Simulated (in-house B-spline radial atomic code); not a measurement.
# Excited states and polarisability of Cn⁴⁴⁺ by several methods

How far do the methods of linear response differ for Cn⁴⁴⁺? Each gives excitation energies, polarisability and C6.

Program: in-house B-spline radial atomic code version 1. Level of theory: linear response of a closed shell, each method with its own adiabatic kernel; spin-free one-electron X2C, finite nucleus; B-spline basis; no spin-orbit coupling, no double excitations; only terms of natural parity, (−1)^L, with L up to 3 are computed. These are calculated values, not measurements, unless marked.

### Step 1. The atom as given

| Property | Result |
| --- | --- |
| element | copernicium (Z = 112) |
| charge | +44 |
| configuration | [Xe] 4f14 (from the isoelectronic series) |
| runs | TDHF; PBE; BP86; PBEsol; HSE06; BHandHLYP |

Outer shells as boxes (Hund's rule):

Cn⁴⁴⁺
```
[Xe] core
4f [↑↓][↑↓][↑↓][↑↓][↑↓][↑↓][↑↓]
```

Rows of excitations, here in order of energy, give L, multiplicity, 0 for full response or 1 for Tamm-Dancoff, hole, particle, weight of that channel, energy (hartree) and multipole strength; threshold is minus the highest occupied level of the method. polarisability lists the dipole (1), quadrupole (2) and octupole (3) values; f_sum adds the dipole strengths of the shells that respond, at most the outer three principal shells; real and imaginary give α at real and imaginary frequencies.

### Step 2. TDHF

Settings of the run:

```ini
Z = 112
electrons = 68.0
configuration = [Xe] 4f14
hamiltonian = x2c
method = hf
box_radius = 2.95
rms_radius = 6.071585889341805
intervals = 63
```

The run is started by

```
python run_td.py task.json out
```

The settings of every run stand in task.json; they run in order.

The program writes no log. Results of the run, from its result record (rounded, main fields):

```text
{
  "status": "converged",
  "c6 [hartree bohr^6]": 0.03595943,
  "f_sum": 60.6172,
  "imaginary [hartree, bohr^3]": {
    "u": [0.0, 9.06, 21.1, 36.2, 60.4, 90.6, 136.0, 211.0, 302.0, 453.0, 755.0, 1510.0],
    "alpha": [0.0579481, 0.0381757, 0.0186716, 0.0106457, 0.00593755, 0.00350027, 0.00192735, 0.000950027, 0.000514867, 0.000250139, 9.71308e-05, 2.56512e-05]
  },
  "real [hartree, bohr^3]": {"omega": [1.08, 2.7, 4.32, 5.95, 7.57, 8.65, 9.73], "alpha": [0.0584252, 0.0610929, 0.0669127, 0.0783835, 0.102987, 0.140931, 0.255851]},
  "excitations": [
    [1, 3, 0, "5p", "5d", 1.0, 9.41292, 0.0],
    [1, 3, 1, "5p", "5d", 1.0, 9.41847, 0.0],
    [3, 3, 0, "5p", "5d", 0.999, 9.52618, 0.0],
    [3, 3, 1, "5p", "5d", 0.999, 9.54224, 0.0],
    [3, 1, 0, "5p", "5d", 1.0, 9.82898, 0.1818],
    [3, 1, 1, "5p", "5d", 1.0, 9.83431, 0.18075],
    [1, 1, 0, "5p", "5d", 0.996, 10.8115, 5.3973],
    [1, 1, 1, "5p", "5d", 0.998, 10.9322, 6.3536],
    [2, 3, 0, "5p", "5f", 0.972, 18.2328, 0.0],
    [2, 3, 1, "5p", "5f", 0.973, 18.2351, 0.0],
    [2, 1, 0, "5p", "5f", 0.999, 18.9183, 1.9609],
    [2, 1, 1, "5p", "5f", 0.999, 18.9351, 2.04],
    [2, 3, 0, "5s", "5d", 0.974, 21.3879, 0.0],
    [2, 3, 1, "5s", "5d", 0.973, 21.3896, 0.0],
    "... 82 more rows left out ..."
  ],
  "polarisability [au]": {"1": 0.05794813, "2": 0.00881542, "3": 0.00370691},
  "threshold [hartree]": 70.27712,
  "highest [hartree]": ["5p", -70.27712],
  "lowest_empty [hartree]": -58.85111,
  "responding_from_n": 3,
  "orbital_gaps [hartree]": {"5p-6s": 23.15343, "5p-6p": 28.40392, "5p-5d": 11.42601, "5p-5f": 20.24846}
}
```

Run time: 6.3 s. Hardware: 1 thread of Arm Neoverse N1, shared host; peak memory 0.18 GiB.

The first dipole-allowed state is 5p→5d ¹P, 294.20 eV (f = 5.40). Without spin-orbit coupling the levels of so heavy an atom are a model. α = 0.05795 bohr³.

The states in eV; those that feel the box are left out:

```tsv
state	weight	full (eV)	Tamm-Dancoff (eV)	f
5p→5d ³P	1.00	256.14	256.29	-
5p→5d ³F	1.00	259.22	259.66	-
5p→5d ¹F	1.00	267.46	267.61	-
5p→5d ¹P	1.00	294.20	297.48	5.40
5p→5f ³D	0.97	496.14	496.20	-
5p→5f ¹D	1.00	514.79	515.25	-
5s→5d ³D	0.97	581.99	582.04	-
5s→5d ¹D	1.00	588.70	588.90	-
5p→6s ³P	1.00	590.24	590.27	-
5p→6s ¹P	1.00	593.39	593.43	1.56
5p→5g ³F	0.99	711.52	711.57	-
5p→5g ¹F	1.00	721.32	721.42	-
5p→6p ³S	1.00	729.27	729.30	-
5p→6p ³D	1.00	735.16	735.18	-
```

### Step 3. PBE

Changes to the settings of step 2:

```diff
@@ -4,3 +4,3 @@
 hamiltonian = x2c
-method = hf
+method = pbe,pbe
 box_radius = 2.95
```

Result record:

```text
{
  "status": "converged",
  "c6 [hartree bohr^6]": 0.03581974,
  "f_sum": 60.6107,
  "excitations": [
    [1, 3, 0, "5p", "5d", 1.0, 9.43784, 0.0],
    [1, 3, 1, "5p", "5d", 1.0, 9.44104, 0.0],
    [3, 3, 0, "5p", "5d", 1.0, 9.49345, 0.0],
    [3, 3, 1, "5p", "5d", 1.0, 9.49661, 0.0],
    [3, 1, 0, "5p", "5d", 1.0, 9.76625, 0.16889],
    [3, 1, 1, "5p", "5d", 1.0, 9.7692, 0.17286],
    [1, 1, 0, "5p", "5d", 0.996, 10.8073, 5.342],
    [1, 1, 1, "5p", "5d", 0.998, 10.9318, 6.3124],
    [2, 3, 0, "5p", "5f", 0.997, 17.9392, 0.0],
    [2, 3, 1, "5p", "5f", 0.998, 17.9414, 0.0],
    [2, 1, 0, "5p", "5f", 0.985, 18.5033, 1.5825],
    [2, 1, 1, "5p", "5f", 0.986, 18.5145, 1.6336],
    "... 84 more rows left out ..."
  ],
  "polarisability [au]": {"1": 0.05772568, "2": 0.008855288, "3": 0.003632642},
  "threshold [hartree]": 69.40977,
  "highest [hartree]": ["5p", -69.40977],
  "lowest_empty [hartree]": -59.75289,
  "orbital_gaps [hartree]": {"5p-6s": 21.44762, "5p-6p": 26.77732, "5p-5d": 9.656881, "5p-5f": 18.1405}
}
```

Wall time 5.1 s (1 thread of Arm Neoverse N1, shared host); peak memory 0.19 GiB.

Lowest ¹P state: 5p→5d ¹P at 294.08 eV, oscillator strength 5.34. Without spin-orbit coupling the levels of so heavy an atom are a model. α = 0.05773 bohr³.

### Step 4. BP86

Changes to the settings of step 3:

```diff
@@ -4,3 +4,3 @@
 hamiltonian = x2c
-method = pbe,pbe
+method = b88,p86
 box_radius = 2.95
```

Result record:

```text
{
  "status": "converged",
  "c6 [hartree bohr^6]": 0.03579874,
  "f_sum": 60.6103,
  "excitations": [
    [1, 3, 0, "5p", "5d", 1.0, 9.453, 0.0],
    [1, 3, 1, "5p", "5d", 1.0, 9.45592, 0.0],
    [3, 3, 0, "5p", "5d", 1.0, 9.50386, 0.0],
    [3, 3, 1, "5p", "5d", 1.0, 9.50683, 0.0],
    [3, 1, 0, "5p", "5d", 1.0, 9.76899, 0.16899],
    [3, 1, 1, "5p", "5d", 1.0, 9.77191, 0.17266],
    [1, 1, 0, "5p", "5d", 0.996, 10.8123, 5.3464],
    [1, 1, 1, "5p", "5d", 0.998, 10.9367, 6.3138],
    [2, 3, 0, "5p", "5f", 0.998, 17.9572, 0.0],
    [2, 3, 1, "5p", "5f", 0.998, 17.9591, 0.0],
    [2, 1, 0, "5p", "5f", 0.985, 18.5109, 1.5844],
    [2, 1, 1, "5p", "5f", 0.986, 18.522, 1.6341],
    "... 84 more rows left out ..."
  ],
  "polarisability [au]": {"1": 0.05769836, "2": 0.008846625, "3": 0.003628228},
  "threshold [hartree]": 69.42441,
  "highest [hartree]": ["5p", -69.42441],
  "lowest_empty [hartree]": -59.76032,
  "orbital_gaps [hartree]": {"5p-6s": 21.52107, "5p-6p": 26.86151, "5p-5d": 9.664083, "5p-5f": 18.15395}
}
```

Wall time 5 s (1 thread of Arm Neoverse N1, shared host); peak memory 0.2 GiB.

The first dipole-allowed state is 5p→5d ¹P, 294.22 eV (f = 5.35). Without spin-orbit coupling the levels of so heavy an atom are a model. α = 0.05770 bohr³.

### Step 5. PBEsol

Changes to the settings of step 4:

```diff
@@ -4,3 +4,3 @@
 hamiltonian = x2c
-method = b88,p86
+method = pbesol
 box_radius = 2.95
```

Result record:

```text
{
  "status": "converged",
  "c6 [hartree bohr^6]": 0.03578836,
  "f_sum": 60.6115,
  "excitations": [
    [1, 3, 0, "5p", "5d", 1.0, 9.44124, 0.0],
    [1, 3, 1, "5p", "5d", 1.0, 9.44428, 0.0],
    [3, 3, 0, "5p", "5d", 1.0, 9.50178, 0.0],
    [3, 3, 1, "5p", "5d", 1.0, 9.50455, 0.0],
    [3, 1, 0, "5p", "5d", 1.0, 9.77362, 0.16833],
    [3, 1, 1, "5p", "5d", 1.0, 9.77682, 0.17249],
    [1, 1, 0, "5p", "5d", 0.996, 10.8103, 5.3422],
    [1, 1, 1, "5p", "5d", 0.998, 10.9354, 6.3138],
    [2, 3, 0, "5p", "5f", 0.998, 17.9433, 0.0],
    [2, 3, 1, "5p", "5f", 0.998, 17.9453, 0.0],
    [2, 1, 0, "5p", "5f", 0.985, 18.5052, 1.5764],
    [2, 1, 1, "5p", "5f", 0.986, 18.5165, 1.6273],
    [2, 3, 0, "5s", "5d", 0.998, 20.7769, 0.0],
    [2, 3, 1, "5s", "5d", 0.998, 20.7777, 0.0],
    [2, 1, 0, "5s", "5d", 0.988, 21.1228, 1.1154],
    [2, 1, 1, "5s", "5d", 0.986, 21.1329, 1.1763],
    "... 80 more rows left out ..."
  ],
  "polarisability [au]": {"1": 0.05768973, "2": 0.008846475, "3": 0.003621571},
  "threshold [hartree]": 69.41356,
  "highest [hartree]": ["5p", -69.41356],
  "lowest_empty [hartree]": -59.75755,
  "orbital_gaps [hartree]": {"5p-6s": 21.48635, "5p-6p": 26.81753, "5p-5d": 9.65601, "5p-5f": 18.13885}
}
```

It took 5.1 s on 1 thread of Arm Neoverse N1, shared host; peak memory 0.2 GiB.

The first dipole-allowed state is 5p→5d ¹P, 294.16 eV (f = 5.34). Without spin-orbit coupling the levels of so heavy an atom are a model. α = 0.05769 bohr³.

### Step 6. HSE06

Changes to the settings of step 5:

```diff
@@ -4,3 +4,3 @@
 hamiltonian = x2c
-method = pbesol
+method = hse06
 box_radius = 2.95
```

Result record:

```text
{
  "status": "converged",
  "c6 [hartree bohr^6]": 0.03586532,
  "f_sum": 60.6121,
  "excitations": [
    [1, 3, 0, "5p", "5d", 1.0, 9.43502, 0.0],
    [1, 3, 1, "5p", "5d", 1.0, 9.43855, 0.0],
    [3, 3, 0, "5p", "5d", 1.0, 9.50548, 0.0],
    [3, 3, 1, "5p", "5d", 1.0, 9.5105, 0.0],
    [3, 1, 0, "5p", "5d", 1.0, 9.78332, 0.17219],
    [3, 1, 1, "5p", "5d", 1.0, 9.7857, 0.17493],
    [1, 1, 0, "5p", "5d", 0.996, 10.8074, 5.3562],
    [1, 1, 1, "5p", "5d", 0.998, 10.9306, 6.3229],
    "... 88 more rows left out ..."
  ],
  "polarisability [au]": {"1": 0.05779381, "2": 0.008848033, "3": 0.00365228},
  "threshold [hartree]": 69.61614,
  "highest [hartree]": ["5p", -69.61614],
  "lowest_empty [hartree]": -59.54694,
  "orbital_gaps [hartree]": {"5p-6s": 21.84348, "5p-6p": 27.15815, "5p-5d": 10.06921, "5p-5f": 18.63876}
}
```

It took 7.8 s on 1 thread of Arm Neoverse N1, shared host; peak memory 0.2 GiB.

Lowest ¹P state: 5p→5d ¹P at 294.08 eV, oscillator strength 5.36. Without spin-orbit coupling the levels of so heavy an atom are a model. α = 0.05779 bohr³.

### Step 7. BHandHLYP

Changes to the settings of step 6:

```diff
@@ -4,3 +4,3 @@
 hamiltonian = x2c
-method = hse06
+method = bhandhlyp
 box_radius = 2.95
```

Result record:

```text
{
  "status": "converged",
  "c6 [hartree bohr^6]": 0.03585378,
  "f_sum": 60.6139,
  "excitations": [
    [1, 3, 0, "5p", "5d", 1.0, 9.41791, 0.0],
    [1, 3, 1, "5p", "5d", 1.0, 9.42218, 0.0],
    [3, 3, 0, "5p", "5d", 0.999, 9.50674, 0.0],
    [3, 3, 1, "5p", "5d", 1.0, 9.51472, 0.0],
    [3, 1, 0, "5p", "5d", 1.0, 9.8036, 0.1751],
    [3, 1, 1, "5p", "5d", 1.0, 9.8062, 0.17688],
    [1, 1, 0, "5p", "5d", 0.996, 10.8142, 5.3676],
    [1, 1, 1, "5p", "5d", 0.998, 10.9373, 6.3357],
    "... 88 more rows left out ..."
  ],
  "polarisability [au]": {"1": 0.05778921, "2": 0.008832797, "3": 0.003667149},
  "threshold [hartree]": 69.87019,
  "highest [hartree]": ["5p", -69.87019],
  "lowest_empty [hartree]": -59.32944,
  "orbital_gaps [hartree]": {"5p-6s": 22.22018, "5p-6p": 27.42389, "5p-5d": 10.54075, "5p-5f": 19.18964}
}
```

Run time: 6.9 s. Hardware: 1 thread of Arm Neoverse N1, shared host; peak memory 0.2 GiB.

The first dipole-allowed state is 5p→5d ¹P, 294.27 eV (f = 5.37). Without spin-orbit coupling the levels of so heavy an atom are a model. α = 0.05779 bohr³.

### Step 8. Summary of results

```csv
run,threshold (eV),5p→5d ¹P (eV),"5p→5d ³P, Tamm-Dancoff (eV)",α (bohr³),C6 (hartree bohr⁶),time
TDHF,1912.3,294.20,256.29,0.05795,0.03596,6.3 s
PBE,1888.7,294.08,256.90,0.05773,0.03582,5.1 s
BP86,1889.1,294.22,257.31,0.05770,0.03580,5 s
PBEsol,1888.8,294.16,256.99,0.05769,0.03579,5.1 s
HSE06,1894.4,294.08,256.84,0.05779,0.03587,7.8 s
BHandHLYP,1901.3,294.27,256.39,0.05779,0.03585,6.9 s
```

**Reading.** α runs from 0.0577 (PBEsol) to 0.0579 bohr³ (TDHF). The semilocal functionals put the threshold at 1888.7 to 1889.1 eV, under Hartree-Fock's 1912.3 eV, through self-interaction. The dearest run, HSE06, took 1.6 times as long as BP86. Spin-orbit coupling, absent here, splits and mixes these terms strongly in an ion this highly charged, so they need not match single real levels.
